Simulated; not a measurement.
# Nd2As3W: what a guessed cell relaxes into, part 3 of 3

The task: take a trial cell of Nd2As3W to zero force and stress.

DFT PBE, scalar-relativistic, plane waves, PAW; 4f electrons in the core of a trivalent norm-conserving potential. The steps go on from the part before.

### 4 Relaxation on the finer mesh

The end of the coarse run is made exact in the group found at a tolerance of 0.06 Å and reduced to its primitive cell.

input.yaml

```yaml
crystal:
  lattice:
    - [5.37264265, 0.0, 0.0]
    - [-2.686321325, 4.6528450203, 0.0]
    - [0.0, 0.0, 8.8765163406]
  atoms:
    - { symbol: Nd, position: [0.0, 0.0, 0.1959067989] }
    - { symbol: Nd, position: [0.0, 0.0, 0.8040932011] }
    - { symbol: As, position: [0.5, 0.0, 0.0] }
    - { symbol: As, position: [0.0, 0.5, 0.0] }
    - { symbol: As, position: [0.5, 0.5, 0.0] }
    - { symbol: W, position: [0.0, 0.0, 0.5] }
basis:
  ecutwfc: 660
kpoints:
  mp_grid: { grid: [12, 12, 4] }
hamiltonian:
  xc: pbe
  pseudopotentials:
    kind: paw
    paw: { Nd: "pseudopotentials/pbe/nc/lanthanide_3plus/Nd.nc.paw" }
scf:
  occupations: { method: gaussian, width: 0.1 }
output:
  forces: true
  stress: true
  eigenvalues: true
  write_density: true
  write_potential: true
  elf: true
  volumetric_format: npy
relax:
  adjacent_minimum: "off"
  f_tol: 0.01
  max_steps: 80
  cell: { stress_tol: 0.05 }
```

Launch:

```console
> dft run input.yaml --threads 1 --pin off --max-ram 2560MiB --backend cpu --events-out ev --progress --plain --runs-dir out
```

Log:

```text
Warning: RAYON_NUM_THREADS=1 ignored (pool sized by the plan → 1); use --threads N
Nd: read from a norm-conserving record beside PAW files; such a site has no one-centre terms, and under a hybrid no exact exchange with its core (scaled_semilocal), whatever hamiltonian.pseudopotentials.frozen_core_exchange says
Engine: dft, x86_64-unknown-linux-gnu
Pseudopotentials: kind: paw
Pseudopotential: Nd, nc, valence charge 11, recommended cutoff 653.07327 eV (normal), <dir>
Pseudopotential: As, paw, valence charge 15, recommended cutoff 420 eV (normal), As.paw
Pseudopotential: W, paw, valence charge 14, recommended cutoff 420 eV (normal), W.paw
Functional definition: PBE
  parameter kappa = 0.804
  parameter beta = 0.06672455060314922
  exchange = pbe_x(kappa = kappa, mu = beta*pi^2/3)
  correlation = pbe_c(beta = beta)
Crystal: 6 atoms, lattice volume = 221.896 Å³
Basis set: ecut = 660 eV, 8521 PW (Γ), exchange–correlation on 96×96×150 points (8 copies of the dense FFT grid, shifted against one another)
Bands: 49, of which v1, the nominal top of the filled ones, is band 41 counted from 1 (40 counted from 0)
Symmetry: 24 space group operations
Space group: P6/mmm (ITA 191), of the structure as read, at distance tolerance 6.1e-5 Å
k-points: 57 of 576
Non-local potential: Nd, projectors of the file, l = 0: 2, l = 1: 2, l = 2: 2, l = 3: 1
Non-local potential: As, projectors of the file, l = 0: 2, l = 1: 2, l = 2: 3, l = 3: 1
Non-local potential: W, projectors of the file, l = 0: 3, l = 1: 2, l = 2: 2, l = 3: 1
PAW form: soft (Blöchl's): semilocal exchange-correlation on the pseudo side does not see the compensation charge
PAW one-centre angular grid: As, 590 points (default); XC on 64 Gauss nodes
PAW one-centre angular grid: W, 590 points (default); XC on 64 Gauss nodes
Initial density: superposition of atomic densities (chi_scale 0.1, normalization cell, long waves kept (reshape's long-wave potential 0.00 eV rms))
Initial wavefunctions: pseudopotential atomic-orbital guess
Functional: x = pbe(κ = 0.804, μ = 0.2195149727645171), c = pbe(β = 0.06672455060314922)
SCF iter   1: F=—  HF=-27032.945729 eV  |F-HF|=—  |Δ(HF+E_count)|=         —  Δρ=6.70e-2  dr2=3.29e1  ethr=3.10e-3  ⟨swp⟩=6.4  Hψ=10122  notcnv=0
preconditioner: auto → LDOS  [metal: Δε(μ)=0.015 eV  Ē_g=5.132 eV  σ=0.100 eV  W_gap=0.08  n_scr=36 (ndim 8)  ℏωp=13.0 eV  f_vac=0.150  D(μ)=5.36/eV (n_scr^D=34)  β→1.0]
SCF iter   2: F=—  HF=-27034.216294 eV  |F-HF|=—  |Δ(HF+E_count)|=    1.27e0  Δρ=1.21e-1  dr2=1.21e2  ethr=3.10e-3  ⟨swp⟩=4.3  Hψ=6971  notcnv=0  defer=106  recentre
SCF iter   3: F=—  HF=-27028.344715 eV  |F-HF|=—  |Δ(HF+E_count)|=    5.87e0  Δρ=3.61e-2  dr2=7.48e0  ethr=3.10e-3  ⟨swp⟩=3.8  Hψ=6671  notcnv=0  defer=133
SCF iter   4: F=—  HF=-27027.274904 eV  |F-HF|=—  |Δ(HF+E_count)|=    1.07e0  Δρ=1.09e-2  dr2=9.46e-1  ethr=3.10e-3  ⟨swp⟩=3.1  Hψ=5846  notcnv=0  defer=97
SCF iter   5: F=—  HF=-27027.259918 eV  |F-HF|=—  |Δ(HF+E_count)|=   1.50e-2  Δρ=6.18e-3  dr2=3.27e-1  ethr=1.17e-3  ⟨swp⟩=2.7  Hψ=3323  notcnv=0  defer=97
SCF iter   6: F=—  HF=-27027.250731 eV  |F-HF|=—  |Δ(HF+E_count)|=   9.19e-3  Δρ=1.92e-3  dr2=2.33e-2  ethr=4.04e-4  ⟨swp⟩=1.1  Hψ=2782  notcnv=0  defer=95
SCF iter   7: F=—  HF=-27027.248931 eV  |F-HF|=—  |Δ(HF+E_count)|=   1.80e-3  Δρ=3.88e-4  dr2=4.29e-4  ethr=2.88e-5  ⟨swp⟩=2.1  Hψ=3015  notcnv=0  defer=93
SCF iter   8: F=—  HF=-27027.248846 eV  |F-HF|=—  |Δ(HF+E_count)|=   8.52e-5  Δρ=1.73e-4  dr2=1.98e-4  ethr=5.29e-7  ⟨swp⟩=2.0  Hψ=5049  notcnv=0  defer=93
SCF iter   9: F=—  HF=-27027.248838 eV  |F-HF|=—  |Δ(HF+E_count)|=   8.51e-6  Δρ=9.54e-5  dr2=9.24e-5  ethr=2.44e-7  ⟨swp⟩=2.0  Hψ=2978  notcnv=0  defer=93
SCF iter  10: F=—  HF=-27027.248659 eV  |F-HF|=—  |Δ(HF+E_count)|=   1.79e-4  Δρ=2.94e-5  dr2=6.08e-6  ethr=1.14e-7  ⟨swp⟩=1.4  Hψ=2795  notcnv=0  defer=93
SCF iter  11: F=-27027.248659 eV  HF=-27027.248659 eV  |F-HF|=3.62e-8  |Δ(HF+E_count)|=   2.47e-7  Δρ=2.67e-6  dr2=5.22e-8  ethr=1.23e-10  ⟨swp⟩=18.5  Hψ=24325  notcnv=0
SCF 1 converged in 11 iterations: F = -27027.248659 eV  dr2 = 5.22e-8
relax step   1: F+E_penalty+E_count = -27027.24865875 eV  Δ(F+E_penalty+E_count) = +0.000e0 eV  max|allowed force component| = 3.528e-2 eV/Å  Δτ_max = 0.0000 Å  P = -0.317 GPa  Ω = 221.896 Å³  (11 SCF iters, dr2 threshold 1.00e-7 eV, accepted)
Crystal: 6 atoms, lattice volume = 219.311 Å³
Basis set: ecut = 660 eV, 8449 PW (Γ), exchange–correlation on 96×96×150 points (8 copies of the dense FFT grid, shifted against one another)
Initial density: handed on by an earlier stage of this run
Initial wavefunctions: those handed on with the density
iter 1 solved again at ethr=1.20e-5 eV; its pass at ethr=3.10e-3 eV (dr2=9.72e-3 eV) is discarded
SCF iter   1: F=—  HF=-27027.252188 eV  |F-HF|=—  |Δ(HF+E_count)|=         —  Δρ=1.28e-3  dr2=1.01e-2  ethr=1.20e-5  ⟨swp⟩=2.0  Hψ=14036  notcnv=0
preconditioner: auto → LDOS  [metal: Δε(μ)=0.002 eV  Ē_g=5.382 eV  σ=0.100 eV  W_gap=0.01  n_scr=36 (ndim 8)  ℏωp=13.0 eV  f_vac=0.205  D(μ)=12.35/eV (n_scr^D=134)  β→1.0]
SCF iter   2: F=—  HF=-27027.250291 eV  |F-HF|=—  |Δ(HF+E_count)|=   1.90e-3  Δρ=6.54e-4  dr2=1.43e-3  ethr=1.20e-5  ⟨swp⟩=2.0  Hψ=3474  notcnv=0
SCF iter   3: F=—  HF=-27027.250259 eV  |F-HF|=—  |Δ(HF+E_count)|=   3.26e-5  Δρ=4.20e-4  dr2=5.30e-4  ethr=1.77e-6  ⟨swp⟩=2.0  Hψ=4804  notcnv=0
SCF iter   4: F=—  HF=-27027.249974 eV  |F-HF|=—  |Δ(HF+E_count)|=   2.85e-4  Δρ=5.10e-5  dr2=2.49e-5  ethr=6.55e-7  ⟨swp⟩=2.0  Hψ=3101  notcnv=0
SCF iter   5: F=—  HF=-27027.249973 eV  |F-HF|=—  |Δ(HF+E_count)|=   1.08e-6  Δρ=1.50e-5  dr2=2.50e-6  ethr=3.07e-8  ⟨swp⟩=1.9  Hψ=3261  notcnv=0
SCF iter   6: F=—  HF=-27027.249973 eV  |F-HF|=—  |Δ(HF+E_count)|=   3.78e-8  Δρ=1.35e-5  dr2=1.50e-6  ethr=7.41e-10  ⟨swp⟩=12.8  Hψ=22827  notcnv=0
SCF iter   7: F=—  HF=-27027.249973 eV  |F-HF|=—  |Δ(HF+E_count)|=   2.75e-8  Δρ=1.19e-5  dr2=8.99e-7  ethr=1.85e-9  ⟨swp⟩=2.0  Hψ=4746  notcnv=0
SCF iter   8: F=-27027.249973 eV  HF=-27027.249973 eV  |F-HF|=6.70e-8  |Δ(HF+E_count)|=   5.82e-8  Δρ=3.28e-6  dr2=7.76e-8  ethr=7.41e-10  ⟨swp⟩=10.0  Hψ=18812  notcnv=0
the search or the solves at the SCF's close seem to have found levels that the self-consistency loop had missed (the run counts 1). By its estimate they hold under 1e-12 electrons; where the run keeps them, the occupations were computed again with them
SCF 2 converged in 8 iterations: F = -27027.249973 eV  dr2 = 7.76e-8
relax step   2: F+E_penalty+E_count = -27027.24997304 eV  Δ(F+E_penalty+E_count) = -1.314e-3 eV  max|allowed force component| = 2.324e-3 eV/Å  Δτ_max = 0.0011 Å  P = +0.188 GPa  Ω = 219.311 Å³  energy of the carried Pulay correction = +2.820e-5 eV  (8 SCF iters, dr2 threshold 6.00e-7 eV, accepted)
Crystal: 6 atoms, lattice volume = 220.244 Å³
iter 1 solved again at ethr=1.23e-5 eV; its pass at ethr=3.10e-3 eV (dr2=9.99e-3 eV) is discarded
SCF iter   1: F=—  HF=-27027.251534 eV  |F-HF|=—  |Δ(HF+E_count)|=         —  Δρ=9.63e-4  dr2=1.05e-2  ethr=1.23e-5  ⟨swp⟩=2.1  Hψ=11430  notcnv=0
preconditioner: auto → LDOS  [metal: Δε(μ)=0.005 eV  Ē_g=5.372 eV  σ=0.100 eV  W_gap=0.03  n_scr=36 (ndim 8)  ℏωp=13.0 eV  f_vac=0.208  D(μ)=12.57/eV (n_scr^D=134)  β→1.0]
SCF iter   2: F=—  HF=-27027.250894 eV  |F-HF|=—  |Δ(HF+E_count)|=   6.40e-4  Δρ=1.59e-4  dr2=7.39e-5  ethr=1.23e-5  ⟨swp⟩=1.9  Hψ=3099  notcnv=0
SCF iter   3: F=—  HF=-27027.250705 eV  |F-HF|=—  |Δ(HF+E_count)|=   1.89e-4  Δρ=9.27e-5  dr2=7.36e-5  ethr=9.13e-8  ⟨swp⟩=2.8  Hψ=5169  notcnv=0
SCF iter   4: F=—  HF=-27027.250701 eV  |F-HF|=—  |Δ(HF+E_count)|=   3.91e-6  Δρ=4.68e-5  dr2=5.53e-6  ethr=9.08e-8  ⟨swp⟩=2.0  Hψ=3108  notcnv=0
SCF iter   5: F=-27027.250700 eV  HF=-27027.250700 eV  |F-HF|=6.35e-8  |Δ(HF+E_count)|=   1.29e-6  Δρ=5.96e-6  dr2=2.11e-7  ethr=3.06e-10  ⟨swp⟩=10.7  Hψ=23266  notcnv=0
SCF 3 converged in 5 iterations: F = -27027.250700 eV  dr2 = 2.11e-7
relax step   3: F+E_penalty+E_count = -27027.25069954 eV  Δ(F+E_penalty+E_count) = -7.265e-4 eV  max|allowed force component| = 8.695e-3 eV/Å  Δτ_max = 0.0028 Å  P = -0.003 GPa  Ω = 220.244 Å³  energy of the carried Pulay correction = +1.798e-5 eV  (5 SCF iters, dr2 threshold 2.48e-7 eV, accepted)
Basis set: ecut = 660 eV, 8521 PW (Γ), exchange–correlation on 90×90×150 points (8 copies of the dense FFT grid, shifted against one another)
Initial wavefunctions: pseudopotential atomic-orbital guess (no wavefunctions were taken with the density)
iter 1 solved again at ethr=5.37e-7 eV; its pass at ethr=3.10e-3 eV (dr2=4.35e-4 eV) is discarded
SCF iter   1: F=—  HF=-27027.250855 eV  |F-HF|=—  |Δ(HF+E_count)|=         —  Δρ=6.38e-6  dr2=2.38e-7  ethr=5.37e-7  ⟨swp⟩=4.0  Hψ=18013  notcnv=0
eigensolver tolerance schedule: the retry pair's looser diagonalisation over-reported the residual by 1828.96 of it (diagonalisation noise at 0.46 of the residual, at the tolerance the schedule requests for it); recorded, not acted on — ethr = c·dr2/N_el stays at c = 1.0e-1
preconditioner: auto → LDOS  [metal: Δε(μ)=0.007 eV  Ē_g=5.372 eV  σ=0.100 eV  W_gap=0.04  n_scr=36 (ndim 8)  ℏωp=13.0 eV  f_vac=0.207  D(μ)=12.48/eV (n_scr^D=134)  β→1.0]
SCF iter   2: F=—  HF=-27027.250682 eV  |F-HF|=—  |Δ(HF+E_count)|=   1.73e-4  Δρ=2.90e-6  dr2=4.35e-8  ethr=2.93e-10  ⟨swp⟩=3.0  Hψ=6030  notcnv=0
SCF iter   3: F=—  HF=-27027.250682 eV  |F-HF|=—  |Δ(HF+E_count)|=   5.21e-9  Δρ=1.73e-6  dr2=2.44e-8  ethr=5.37e-11  ⟨swp⟩=2.0  Hψ=4775  notcnv=0
SCF iter   4: F=—  HF=-27027.250682 eV  |F-HF|=—  |Δ(HF+E_count)|=   2.52e-9  Δρ=9.10e-7  dr2=6.68e-9  ethr=3.02e-11  ⟨swp⟩=2.0  Hψ=4760  notcnv=0
SCF iter   5: F=—  HF=-27027.250682 eV  |F-HF|=—  |Δ(HF+E_count)|=  1.38e-10  Δρ=4.25e-7  dr2=1.21e-9  ethr=8.25e-12  ⟨swp⟩=2.0  Hψ=3042  notcnv=0
SCF iter   6: F=—  HF=-27027.250682 eV  |F-HF|=—  |Δ(HF+E_count)|=  1.02e-10  Δρ=3.25e-7  dr2=7.50e-10  ethr=1.50e-12  ⟨swp⟩=2.0  Hψ=4702  notcnv=0
SCF iter   7: F=-27027.250682 eV  HF=-27027.250682 eV  |F-HF|=1.82e-11  |Δ(HF+E_count)|=  5.82e-11  Δρ=7.64e-8  dr2=3.20e-11  ethr=1.00e-12  ⟨swp⟩=7.0  Hψ=15003  notcnv=0
SCF 4 converged in 7 iterations: F = -27027.250682 eV  dr2 = 3.20e-11
relax step   4: F+E_penalty+E_count = -27027.25068160 eV  Δ(F+E_penalty+E_count) = +1.794e-5 eV  max|allowed force component| = 8.869e-3 eV/Å  Δτ_max = 0.0000 Å  P = -0.002 GPa  Ω = 220.244 Å³  stress off target by 2.59e-3 GPa  SCF on the basis re-selected at this cell (its energy is not comparable with the rows above)  (7 SCF iters)
basis re-selected at this cell: Δ(F+E_penalty+E_count) = +1.794e-5 eV, ΔP = +0.000 GPa vs the last step (what re-selecting the basis moved, of the pressure what is left beyond the Pulay correction that the steps carried, after the strain that the cell walked since its last selection, with what the two solves' SCF thresholds leave and, on support functions, any second-order correction that the steps lacked; it is no measure of the basis error at this ecutwfc). The dense FFT grid was sized anew with the basis: this SCF ran on 45×45×75 points, the steps before it on 48×48×75, so part of this shift can come from that change (see relax.cell in the input reference). This SCF's stress stands 2.59e-3 GPa from its target on what of the cell is left free (relax.cell.stress_tol is 5.00e-2 GPa) and its largest allowed force component is 8.87e-3 eV/Å (relax.f_tol is 1.00e-2 eV/Å): within both
SCF converged after 7 iterations
Free energy (F): -27027.250682 eV
Harris-Foulkes:  -27027.250682 eV  (|F-HF|=1.82e-11)
Internal energy: -27027.188305 eV  (E = F + TS)
E sigma→0 (E₀):  -27027.219493 eV
Entropy (-TS):   -0.062376 eV (-10.396 meV/atom)
Fermi energy:    6.691966 eV
--- Per-component energies (eV) ---
  E_band       = -1379.459264
  E_kinetic    = 1235.471171
  E_local      = -12660.158115  (includes V_loc(G=0)·N_el)
  E_nonlocal   = -1899.358989
  E_hartree    = 6100.853891
  E_xc         = -1007.941976
  E_vxc        = -828.786904  (∫ρ·V_xc dr)
  E_paw        = -14068.279306  (= ΣΔE_a)
  E_vpaw       = 571.665970  (= ΣTr[D̂ρ^β])
  E_aug_tail   = -0.000025  (compensation charges beyond the density's cutoff)
  E_ewald      = -4727.774956
  E_smearing   = -0.062376  (= −TS)
  E_closure    = -0.000000  (closes the sum)
  Σ components = -27027.250682   (vs F -27027.250682, Δ=0.00e0)
--- Forces (eV/Å), atoms counted from 1 ---
  atom   1  Nd     0.00000000     0.00000000    -0.00886861
  atom   2  Nd     0.00000000     0.00000000     0.00886861
  atom   3  As    -0.00000000     0.00000000     0.00000000
  atom   4  As    -0.00000000    -0.00000000     0.00000000
  atom   5  As    -0.00000000     0.00000000     0.00000000
  atom   6  W      0.00000000     0.00000000     0.00000000
  max |Σ_I F_I| component: 5.78e-19 eV/Å
--- Stress (GPa, compression-positive) ---
       -0.002585       0.000000       0.000000
        0.000000      -0.002585       0.000000
        0.000000       0.000000      -0.001967
  P = ⅓ Tr σ = -0.0024 GPa (-0.024 kbar)
--- Band table (eV; the first three rows and the last of 57) ---
  k-point 0: bands = ["-66.8254", "-31.3571", "-31.3571", "-31.3533", "-31.2307", "-30.4626", "-28.9377", "-28.9164", "-28.9164", "-28.8469", "-28.8469", "-28.8024", "-28.7961", "-28.7607", "-28.7607", "-28.7153", "-28.7153", "-28.7115", "-28.7015", "-28.6765", "-28.6765", "-12.7688", "-12.3888", "-12.3888", "-12.3127", "-12.3127", "-12.1034", "-6.5658", "-1.9670", "-1.9670", "0.5561", "2.2869", "2.2869", "2.6204", "4.2524", "5.4580", "5.9575", "5.9575", "6.0847", "6.0847", "6.7119", "6.7119", "8.6375", "9.2344", "9.2344", "9.3063", "9.7242", "9.7242", "10.1533"]
  k-point 1: bands = ["-66.8254", "-31.3714", "-31.3571", "-31.3571", "-31.2082", "-30.4673", "-28.9377", "-28.9164", "-28.9164", "-28.8469", "-28.8469", "-28.8024", "-28.7961", "-28.7607", "-28.7607", "-28.7153", "-28.7153", "-28.7115", "-28.7015", "-28.6765", "-28.6765", "-12.7062", "-12.3915", "-12.3915", "-12.3099", "-12.3099", "-12.1751", "-6.5617", "-1.9669", "-1.9669", "0.5561", "2.2710", "2.2710", "2.5818", "4.4992", "5.7427", "5.9016", "5.9016", "6.1886", "6.1886", "6.8134", "6.8134", "8.0128", "8.2299", "8.9920", "8.9920", "9.6096", "9.6096", "10.7140"]
  k-point 2: bands = ["-66.8254", "-31.3854", "-31.3571", "-31.3571", "-31.1895", "-30.4721", "-28.9377", "-28.9164", "-28.9164", "-28.8469", "-28.8469", "-28.8024", "-28.7961", "-28.7607", "-28.7607", "-28.7153", "-28.7153", "-28.7115", "-28.7015", "-28.6765", "-28.6765", "-12.6199", "-12.3940", "-12.3940", "-12.3073", "-12.3073", "-12.2705", "-6.5576", "-1.9669", "-1.9669", "0.5562", "2.2554", "2.2554", "2.5473", "4.7821", "5.8549", "5.8549", "6.3030", "6.3030", "6.4664", "6.9023", "6.9089", "6.9089", "7.6021", "8.7684", "8.7684", "9.4979", "9.4979", "11.3254"]
  k-point 56: bands = ["-66.8254", "-31.3846", "-31.3572", "-31.3572", "-31.1898", "-30.4718", "-28.9045", "-28.8990", "-28.8990", "-28.8543", "-28.8520", "-28.8520", "-28.7774", "-28.7774", "-28.7577", "-28.7172", "-28.7094", "-28.7094", "-28.6955", "-28.6955", "-28.6807", "-12.5925", "-12.4303", "-12.4303", "-12.3240", "-12.3240", "-12.2667", "-5.0844", "-5.0844", "-2.5032", "3.5329", "3.5329", "4.2602", "4.3659", "4.3659", "5.3315", "5.9393", "5.9393", "6.1604", "6.7006", "6.7006", "6.9272", "7.8833", "7.8833", "7.9277", "7.9277", "8.1571", "9.5275", "9.5275"]
--- Relaxed structure (3 steps of the walk, 3 accepted, 1 SCFs on fresh bases) ---
  F+E_penalty+E_count = -27027.25068160 eV   max|allowed force component| = 8.869e-3 eV/Å   (the final SCF, on the basis selected at the relaxed cell)
  cell:  # Å, volume = 220.2439 Å³
    - [5.36346219118201, 0.0, 0.0]
    - [-2.681731095591005, 4.64489450980097, 1.233468681203499e-35]
    - [0.0, 2.3531634637488206e-35, 8.840623411057548]
  atoms:
    - { symbol: Nd, position: [-1.508285566900675e-35, -6.485547220808989e-36, 0.19609950116564737] }
    - { symbol: Nd, position: [2.3898969079253918e-35, 4.309924593551456e-35, 0.8039004988343527] }
    - { symbol: As, position: [0.5, -5.391447980511847e-35, -1.6285700844545787e-20] }
    - { symbol: As, position: [4.125273042053496e-56, 0.5, -1.6285700844545787e-20] }
    - { symbol: As, position: [0.5, 0.5, -1.6285700844545787e-20] }
    - { symbol: W, position: [3.110410555188241e-35, 6.9831917028489e-35, 0.49999999999999994] }
```

Run time: 11 min. Hardware: 1 thread of Intel Xeon at 2.50GHz (Skylake/Cascade Lake), shared host; peak memory 1.2 GiB.

Relaxation path:

| step | energy from step 1 (eV/cell) | largest force component (eV/Å) | pressure (GPa) | volume (Å³) |
| --- | --- | --- | --- | --- |
| 1 | 0.0000 | 0.0353 | -0.32 | 221.90 |
| 2 | -0.0013 | 0.0023 | 0.19 | 219.31 |
| 3 | -0.0020 | 0.0087 | 0.00 | 220.24 |
| 4 | -0.0020 | 0.0089 | 0.00 | 220.24 |

Step 1 is the start. Step 4 repeats the geometry before it on a plane-wave basis chosen anew for that cell, so its energy need not be comparable with the rows above.

|  | before | after | change |
| --- | --- | --- | --- |
| a (Å) | 5.373 | 5.363 | -0.2 % |
| b (Å) | 5.373 | 5.363 | -0.2 % |
| c (Å) | 8.877 | 8.841 | -0.4 % |
| volume (Å³/atom) | 36.98 | 36.71 | -0.7 % |
| shortest distance (Å) | 2.686 | 2.682 | -0.2 % |
| space group (0.01 Å) | P6/mmm | P6/mmm | same |

Forces and stress were held to the start's 24 operations: a distortion of lower symmetry was not tested.

Density in a lattice plane of the grid's cell (edges 5.36 and 8.84 Å, at 0.000 of the third edge), which holds Nd and As and W.

Ten even steps from ' ' (0.01 e/Å³) to '@' (31.53 e/Å³):
```
            ..::..          
                            
                            
                            
                            
                            
                            
                            
....                      ..
....                      ..
....                      ..
                            
                            
                            
                            
                            
                            
                            
            ..::..          
            ==@@==          
```
Columns run along the first of these edges and rows up along the second, over one cell in 14 and 20 even steps from the bottom left corner. Atoms in the plane (fractional): Nd at (1.00, 0.20), Nd at (0.00, 0.80), As at (0.50, 1.00), W at (0.00, 0.50).

ELF in the same plane.

Ten even steps from ' ' (0.01) to '@' (0.87):
```
--::..::**##**==**##**::..::
@@%%==..==%%%%%%%%%%==..==%%
==%%@@--..**@@@@@@**..--@@%%
  ==@@++  ::++##++::  ++@@==
**@@@@==    ..::..    ==@@@@
##**==..              ..==**
----====--::      ::--====--
======++++--..  ..--++++====
**%%++::--::..  ..::--::++%%
  ****..::::..  ..::::..****
**%%++::--::..  ..::--::++%%
======++++--..  ..--++++====
----====--::      ::--====--
##**==..              ..==**
**@@@@==    ..::..    ==@@@@
  ==@@++  ::++##++::  ++@@==
==%%@@--..**@@@@@@**..--@@%%
@@%%==..==%%%%%%%%%%==..==%%
--::..::**##**==**##**::..::
......--****------****--....
```
Columns run along the first of these edges and rows up along the second, over one cell in 14 and 20 even steps from the bottom left corner. Atoms in the plane (fractional): Nd at (1.00, 0.20), Nd at (0.00, 0.80), As at (0.50, 1.00), W at (0.00, 0.50).

Both are smooth fields of the valence electrons: close to the nuclei they are not physical.

The highest ELF values outside the cores: 0.82 beside As, off the lines to its neighbours, 1.2 Å from As; 0.51 beside W, off the lines to its neighbours, 1.6 Å from W.

### 5 Summary of results

This closing draws on all 3 parts. Changes of volume or cell count from the first structure of part 1.

```
                              quantity                                                                       value
symmetry at the end (tolerance 0.05 Å)                                                space group P6/mmm (No. 191)
                     conventional cell  a = 5.363 Å, b = 5.363 Å, c = 8.841 Å, α = 90.00°, β = 90.00°, γ = 120.00°
                                volume                                                               36.71 Å³/atom
              energy over the elements                                                               +1.00 eV/atom
                       gap on the mesh                                                                none (metal)
```

In words: The space group P6/mmm (No. 191) is kept, and the volume per atom grows by 51.1 % from the first guess. With a positive formation energy it can't be a ground state. No finished test with a distortion of lower symmetry is shown, so the end may be a saddle point. The runs treat Nd, W without spin-orbit coupling. Where forces pass 15 eV/Å atoms stand far too close, the PAW spheres overlap strongly and those numbers are rough. The lanthanide's 4f electrons sit in the core of its potential, so it is trivalent by construction and shows no f bands or moments.

